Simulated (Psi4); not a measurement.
# GeO (SMILES [O]=[Ge]): a chain of runs, part 2 of 2

Psi4 1.11. Earlier steps stand in the parts before.

**3. The harmonic vibrations at HF-3c/MINIX (density fitting) (run 2)**

Input file geo.dat:

```
memory 1600 MB

molecule m {
  0 1
  O
  Ge 1 1.593444
  units angstrom
  symmetry c1
}

set globals {
  reference rks
  t 298.15
  rotational_symmetry_number 1
}

energy_value, wavefunction = freq("hf-3c", return_wfn=True)
```

Started as:

```
$ psi4 geo.dat geo.out -n 1
```

geo.out:

```text
Psi4 1.11 release

gradient() will perform analytic gradient computation.

   => Loading Basis Set <=

    Name: MINIX
    Role: ORBITAL
    Keyword: BASIS

   => HF3C: Empirical Dispersion <=

        s6 =       1.000000
        s8 =       0.877700
        a1 =       0.417100
        a2 =       2.914900

         ---------------------------------------------------------
                                   SCF
                              RKS Reference
                        1 Threads,   1525 MiB Core
         ---------------------------------------------------------

  ==> Geometry <==

    Molecular point group: c1
    Full point group: C_inf_v

    Geometry (in Angstrom), charge = 0, multiplicity = 1:

       Center              X                  Y                   Z               Mass
    ------------   -----------------  -----------------  -----------------  -----------------
         O            0.000000000000     0.000000000000    -1.309990837654    15.994914619570
         GE           0.000000000000     0.000000000000     0.283453162346    73.921177761000

  Running in c1 symmetry.

  Rotational constants: A = ************  B =      0.50490  C =      0.50490 [cm^-1]
  Rotational constants: A = ************  B =  15136.66536  C =  15136.66536 [MHz]
  Nuclear repulsion =   85.016709675093708

  Charge       = 0
  Multiplicity = 1
  Electrons    = 40
  Nalpha       = 20
  Nbeta        = 20

  ==> Algorithm <==

  SCF Algorithm Type is DF.
  DIIS enabled.
  MOM disabled.
  Fractional occupation disabled.
  Guess Type is SAD.
  Energy threshold   = 1.00e-08
  Density threshold  = 1.00e-08
  Integral threshold = 1.00e-12

  ==> Primary Basis <==

  Basis Set: MINIX
    Blend: MINIX
    Number of shells: 15
    Number of basis functions: 37
    Number of Cartesian functions: 40
    Spherical Harmonics?: true
    Max angular momentum: 2

   => Loading Basis Set <=

    Name: (MINIX AUX)
    Role: JKFIT
    Keyword: DF_BASIS_SCF

  ==> Integral Setup <==

  DFHelper Memory: AOs need 0.005 GiB; user supplied 1.118 GiB.
  SCF_SUBTYPE=INCORE selected. In-core MEM_DF algorithm will be used.
  Using in-core AOs.

  ==> MemDFJK: Density-Fitted J/K Matrices <==

    J tasked:                   Yes
    K tasked:                   Yes
    wK tasked:                   No
    Memory [MiB]:              1144
    Algorithm:                 Core
    Schwarz Cutoff:           1E-12
    Mask sparsity (%):       0.7305
    Fitting Condition:        1E-10

   => Auxiliary Basis Set <=

  Basis Set: (MINIX AUX)
    Blend: DEF2-UNIVERSAL-JKFIT
    Number of shells: 85
    Number of basis functions: 343
    Number of Cartesian functions: 464
    Spherical Harmonics?: true
    Max angular momentum: 5

  Minimum eigenvalue in the overlap matrix is 1.1901793146E-01.
  Reciprocal condition number of the overlap matrix is 4.7294387016E-02.
    Using symmetric orthogonalization.

  ==> Pre-Iterations <==

  SCF Guess: Superposition of Atomic Densities via on-the-fly atomic UHF (no occupation information).

   -------------------------
    Irrep   Nso     Nmo
   -------------------------
     A         37      37
   -------------------------
    Total      37      37
   -------------------------

  ==> Iterations <==

                           Total Energy        Delta E     RMS |[F,P]|

   @DF-RKS iter SAD: -2144.69114244402954   -2.14469e+03   0.00000e+00
   @DF-RKS iter   1: -2148.57367694025561   -3.88253e+00   5.46366e-02 DIIS/ADIIS
   @DF-RKS iter   2: -2149.03429657961578   -4.60620e-01   4.18194e-02 DIIS/ADIIS
   @DF-RKS iter   3: -2149.48584589606844   -4.51549e-01   5.26148e-03 DIIS/ADIIS
   @DF-RKS iter   4: -2149.49806961099830   -1.22237e-02   2.07407e-03 DIIS/ADIIS
   @DF-RKS iter   5: -2149.50148690247988   -3.41729e-03   1.06508e-04 DIIS/ADIIS
   @DF-RKS iter   6: -2149.50151325230354   -2.63498e-05   5.17145e-05 DIIS
   @DF-RKS iter   7: -2149.50151758254651   -4.33024e-06   1.01800e-05 DIIS
   @DF-RKS iter   8: -2149.50151787108234   -2.88536e-07   1.67719e-06 DIIS
   @DF-RKS iter   9: -2149.50151787789127   -6.80893e-09   1.95212e-07 DIIS
   @DF-RKS iter  10: -2149.50151787792265   -3.13776e-11   1.70020e-08 DIIS
   @DF-RKS iter  11: -2149.50151787792265    0.00000e+00   2.30628e-09 DIIS
  Energy and wave function converged.

  ==> Post-Iterations <==

    Orbital Energies [Eh]
    ---------------------

    Doubly Occupied:

       1A   -405.209903     2A    -52.140447     3A    -46.240755
       4A    -46.240755     5A    -46.237929     6A    -20.339378
       7A     -7.202143     8A     -5.178392     9A     -5.178392
      10A     -5.173959    11A     -1.659231    12A     -1.652975
      13A     -1.652975    14A     -1.647455    15A     -1.647455
      16A     -1.233910    17A     -0.596463    18A     -0.438486
      19A     -0.438486    20A     -0.410065

    Virtual:

      21A      0.065386    22A      0.065386    23A      0.210247
      24A      0.289042    25A      0.506452    26A      0.506452
      27A      0.553047    28A      0.553047    29A      0.626000
      30A      0.675266    31A      0.675266    32A      1.071723
      33A      2.715020    34A      2.715020    35A      2.739477
      36A      2.739477    37A      2.773683

    Final Occupation by Irrep:
              A
    DOCC [    20 ]
    NA   [    20 ]
    NB   [    20 ]

  @DF-RKS Final Energy: -2149.50151787792265

   => Energetics <=

    Nuclear Repulsion Energy =             85.0167096750937077
    One-Electron Energy =               -3167.9941741617940352
    Two-Electron Energy =                 933.4775354514250694
    Total Energy =                      -2149.5015178779226517

Computation Completed

Properties will be evaluated at   0.000000,   0.000000,   0.000000 [a0]

Properties computed using the SCF density matrix

 Multipole Moments:

 ------------------------------------------------------------------------------------
     Multipole            Electronic (a.u.)      Nuclear  (a.u.)        Total (a.u.)
 ------------------------------------------------------------------------------------

 L = 1.  Multiply by 2.5417464519 to convert [e a0] to [Debye]
 Dipole X            :         -0.0000000            0.0000000           -0.0000000
 Dipole Y            :         -0.0000000            0.0000000           -0.0000000
 Dipole Z            :          3.7661120           -2.6634282            1.1026838
 Magnitude           :                                                    1.1026838

 ------------------------------------------------------------------------------------

	total time  =          4 seconds =       0.07 minutes

         ------------------------------------------------------------
                                   SCF GRAD
         ------------------------------------------------------------

  ==> Geometry <==

    Molecular point group: c1
    Full point group: C_inf_v

    Geometry (in Angstrom), charge = 0, multiplicity = 1:

       Center              X                  Y                   Z               Mass
    ------------   -----------------  -----------------  -----------------  -----------------
         O            0.000000000000     0.000000000000    -1.309990837654    15.994914619570
         GE           0.000000000000     0.000000000000     0.283453162346    73.921177761000

  Nuclear repulsion =   85.016709675093708

  ==> Basis Set <==

  Basis Set: MINIX
    Blend: MINIX
    Number of shells: 15
    Number of basis functions: 37
    Number of Cartesian functions: 40
    Spherical Harmonics?: true
    Max angular momentum: 2

  ==> DFJKGrad: Density-Fitted SCF Gradients <==

    Gradient:                    1
    J tasked:                  Yes
    K tasked:                  Yes
    wK tasked:                  No
    Integrals threads:           1
    Memory [MiB]:             1144
    Schwarz Cutoff:          1E-12
    Fitting Condition:       1E-10

   => Auxiliary Basis Set <=

  Basis Set: (MINIX AUX)
    Blend: DEF2-UNIVERSAL-JKFIT
    Number of shells: 85
    Number of basis functions: 343
    Number of Cartesian functions: 464
    Spherical Harmonics?: true
    Max angular momentum: 5

  -Total Gradient:
     Atom            X                  Y                   Z
    ------   -----------------  -----------------  -----------------
       1        0.000000000009     0.000000000149    -0.000014432391
       2       -0.000000000009    -0.000000000149     0.000014432373

	total time  =          0 seconds =       0.00 minutes

  Based on options and gradient (rms=8.33E-06), recommend projecting translations and projecting rotations.
hessian() will perform analytic frequency computation.

   => Loading Basis Set <=

    Name: MINIX
    Role: ORBITAL
    Keyword: BASIS

   => HF3C: Empirical Dispersion <=

        s6 =       1.000000
        s8 =       0.877700
        a1 =       0.417100
        a2 =       2.914900

         ---------------------------------------------------------
                                   SCF
                              RKS Reference
                        1 Threads,   1525 MiB Core
         ---------------------------------------------------------

  ==> Geometry <==

    Molecular point group: c1
    Full point group: C_inf_v

    Geometry (in Angstrom), charge = 0, multiplicity = 1:

       Center              X                  Y                   Z               Mass
    ------------   -----------------  -----------------  -----------------  -----------------
         O            0.000000000000     0.000000000000    -1.309990837654    15.994914619570
         GE           0.000000000000     0.000000000000     0.283453162346    73.921177761000

  Running in c1 symmetry.

  Rotational constants: A = ************  B =      0.50490  C =      0.50490 [cm^-1]
  Rotational constants: A = ************  B =  15136.66536  C =  15136.66536 [MHz]
  Nuclear repulsion =   85.016709675093708

  Charge       = 0
  Multiplicity = 1
  Electrons    = 40
  Nalpha       = 20
  Nbeta        = 20

  ==> Algorithm <==

  SCF Algorithm Type is DF.
  DIIS enabled.
  MOM disabled.
  Fractional occupation disabled.
  Guess Type is SAD.
  Energy threshold   = 1.00e-08
  Density threshold  = 1.00e-08
  Integral threshold = 1.00e-12

  ==> Primary Basis <==

  Basis Set: MINIX
    Blend: MINIX
    Number of shells: 15
    Number of basis functions: 37
    Number of Cartesian functions: 40
    Spherical Harmonics?: true
    Max angular momentum: 2

   => Loading Basis Set <=

    Name: (MINIX AUX)
    Role: JKFIT
    Keyword: DF_BASIS_SCF

  ==> Integral Setup <==

  DFHelper Memory: AOs need 0.005 GiB; user supplied 1.118 GiB.
  SCF_SUBTYPE=INCORE selected. In-core MEM_DF algorithm will be used.
  Using in-core AOs.

  ==> MemDFJK: Density-Fitted J/K Matrices <==

    J tasked:                   Yes
    K tasked:                   Yes
    wK tasked:                   No
    Memory [MiB]:              1144
    Algorithm:                 Core
    Schwarz Cutoff:           1E-12
    Mask sparsity (%):       0.7305
    Fitting Condition:        1E-10

   => Auxiliary Basis Set <=

  Basis Set: (MINIX AUX)
    Blend: DEF2-UNIVERSAL-JKFIT
    Number of shells: 85
    Number of basis functions: 343
    Number of Cartesian functions: 464
    Spherical Harmonics?: true
    Max angular momentum: 5

  Minimum eigenvalue in the overlap matrix is 1.1901793146E-01.
  Reciprocal condition number of the overlap matrix is 4.7294387016E-02.
    Using symmetric orthogonalization.

  ==> Pre-Iterations <==

  SCF Guess: Superposition of Atomic Densities via on-the-fly atomic UHF (no occupation information).

   -------------------------
    Irrep   Nso     Nmo
   -------------------------
     A         37      37
   -------------------------
    Total      37      37
   -------------------------

  ==> Iterations <==

                           Total Energy        Delta E     RMS |[F,P]|

   @DF-RKS iter SAD: -2144.69114244402954   -2.14469e+03   0.00000e+00
   @DF-RKS iter   1: -2148.57367694025561   -3.88253e+00   5.46366e-02 DIIS/ADIIS
   @DF-RKS iter   2: -2149.03429657961578   -4.60620e-01   4.18194e-02 DIIS/ADIIS
   @DF-RKS iter   3: -2149.48584589606844   -4.51549e-01   5.26148e-03 DIIS/ADIIS
   @DF-RKS iter   4: -2149.49806961099830   -1.22237e-02   2.07407e-03 DIIS/ADIIS
   @DF-RKS iter   5: -2149.50148690247988   -3.41729e-03   1.06508e-04 DIIS/ADIIS
   @DF-RKS iter   6: -2149.50151325230354   -2.63498e-05   5.17145e-05 DIIS
   @DF-RKS iter   7: -2149.50151758254651   -4.33024e-06   1.01800e-05 DIIS
   @DF-RKS iter   8: -2149.50151787108234   -2.88536e-07   1.67719e-06 DIIS
   @DF-RKS iter   9: -2149.50151787789127   -6.80893e-09   1.95212e-07 DIIS
   @DF-RKS iter  10: -2149.50151787792265   -3.13776e-11   1.70020e-08 DIIS
   @DF-RKS iter  11: -2149.50151787792265    0.00000e+00   2.30628e-09 DIIS
  Energy and wave function converged.

  ==> Post-Iterations <==

    Orbital Energies [Eh]
    ---------------------

    Doubly Occupied:

       1A   -405.209903     2A    -52.140447     3A    -46.240755
       4A    -46.240755     5A    -46.237929     6A    -20.339378
       7A     -7.202143     8A     -5.178392     9A     -5.178392
      10A     -5.173959    11A     -1.659231    12A     -1.652975
      13A     -1.652975    14A     -1.647455    15A     -1.647455
      16A     -1.233910    17A     -0.596463    18A     -0.438486
      19A     -0.438486    20A     -0.410065

    Virtual:

      21A      0.065386    22A      0.065386    23A      0.210247
      24A      0.289042    25A      0.506452    26A      0.506452
      27A      0.553047    28A      0.553047    29A      0.626000
      30A      0.675266    31A      0.675266    32A      1.071723
      33A      2.715020    34A      2.715020    35A      2.739477
      36A      2.739477    37A      2.773683

    Final Occupation by Irrep:
              A
    DOCC [    20 ]
    NA   [    20 ]
    NB   [    20 ]

  @DF-RKS Final Energy: -2149.50151787792265

   => Energetics <=

    Nuclear Repulsion Energy =             85.0167096750937077
    One-Electron Energy =               -3167.9941741617940352
    Two-Electron Energy =                 933.4775354514250694
    Total Energy =                      -2149.5015178779226517

Computation Completed

Properties will be evaluated at   0.000000,   0.000000,   0.000000 [a0]

Properties computed using the SCF density matrix

 Multipole Moments:

 ------------------------------------------------------------------------------------
     Multipole            Electronic (a.u.)      Nuclear  (a.u.)        Total (a.u.)
 ------------------------------------------------------------------------------------

 L = 1.  Multiply by 2.5417464519 to convert [e a0] to [Debye]
 Dipole X            :         -0.0000000            0.0000000           -0.0000000
 Dipole Y            :         -0.0000000            0.0000000           -0.0000000
 Dipole Z            :          3.7661120           -2.6634282            1.1026838
 Magnitude           :                                                    1.1026838

 ------------------------------------------------------------------------------------

	total time  =          1 seconds =       0.02 minutes

   Analytical Dispersion Hessians are not supported by any engine.
       Computing the Hessian through finite difference of gradients.

         ----------------------------------------------------------
                                   FINDIF
         ----------------------------------------------------------

         ------------------------------------------------------------
                                   SCF HESS
         ------------------------------------------------------------

  ==> Geometry <==

    Molecular point group: c1
    Full point group: C_inf_v

    Geometry (in Angstrom), charge = 0, multiplicity = 1:

       Center              X                  Y                   Z               Mass
    ------------   -----------------  -----------------  -----------------  -----------------
         O            0.000000000000     0.000000000000    -1.309990837654    15.994914619570
         GE           0.000000000000     0.000000000000     0.283453162346    73.921177761000

  Nuclear repulsion =   85.016709675093708

  ==> Basis Set <==

  Basis Set: MINIX
    Blend: MINIX
    Number of shells: 15
    Number of basis functions: 37
    Number of Cartesian functions: 40
    Spherical Harmonics?: true
    Max angular momentum: 2

  ==> DFJKGrad: Density-Fitted SCF Gradients <==

    Gradient:                    2
    J tasked:                  Yes
    K tasked:                  Yes
    wK tasked:                  No
    Integrals threads:           1
    Memory [MiB]:             1144
    Schwarz Cutoff:          1E-12
    Fitting Condition:       1E-10

   => Auxiliary Basis Set <=

  Basis Set: (MINIX AUX)
    Blend: DEF2-UNIVERSAL-JKFIT
    Number of shells: 85
    Number of basis functions: 343
    Number of Cartesian functions: 464
    Spherical Harmonics?: true
    Max angular momentum: 5

RuntimeError: Engine::lmax_exceeded -- angular momentum limit exceeded

Printing out the relevant lines from the Psithon --> Python processed input file:
    ""","m")
    core.IO.set_default_namespace("m")
    core.set_global_option("REFERENCE", "rks")
    core.set_global_option("T", 298.15)
    core.set_global_option("ROTATIONAL_SYMMETRY_NUMBER", 1)
--> energy_value, wavefunction = freq("hf-3c", return_wfn=True)

!-----------------------------------------------------------!
!                                                           !
!  Engine::lmax_exceeded -- angular momentum limit exceeded !
!                                                           !
!-----------------------------------------------------------!

    Psi4 run time: 0:00:06.53
```

Run time: 9 s. Hardware: 1 thread of AMD EPYC 7R43 (Zen 3), shared host; peak memory 0.24 GiB.

The program stopped with an error.

**4. Outcome**

This closing draws on all 2 parts.

| quantity | value |
| --- | --- |
| run 1, HF-3c/MINIX: total energy at the end | -2149.50152 Eh |
| run 1, HF-3c/MINIX: dipole moment | 2.80 D |
| run 1, HF-3c/MINIX: HOMO energy | -11.16 eV |
| run 1, HF-3c/MINIX: LUMO energy | 1.78 eV |
| run 1, HF-3c/MINIX: HOMO–LUMO gap | 12.94 eV |
| run 1, HF-3c/MINIX: bond length | 1.593 Å |
| run 2, HF-3c/MINIX | no result (crashed) |

The optimisation (run 1, HF-3c/MINIX) took 4 steps and changed the energy by -0.010 eV. 1 of the 2 runs did not end normally.
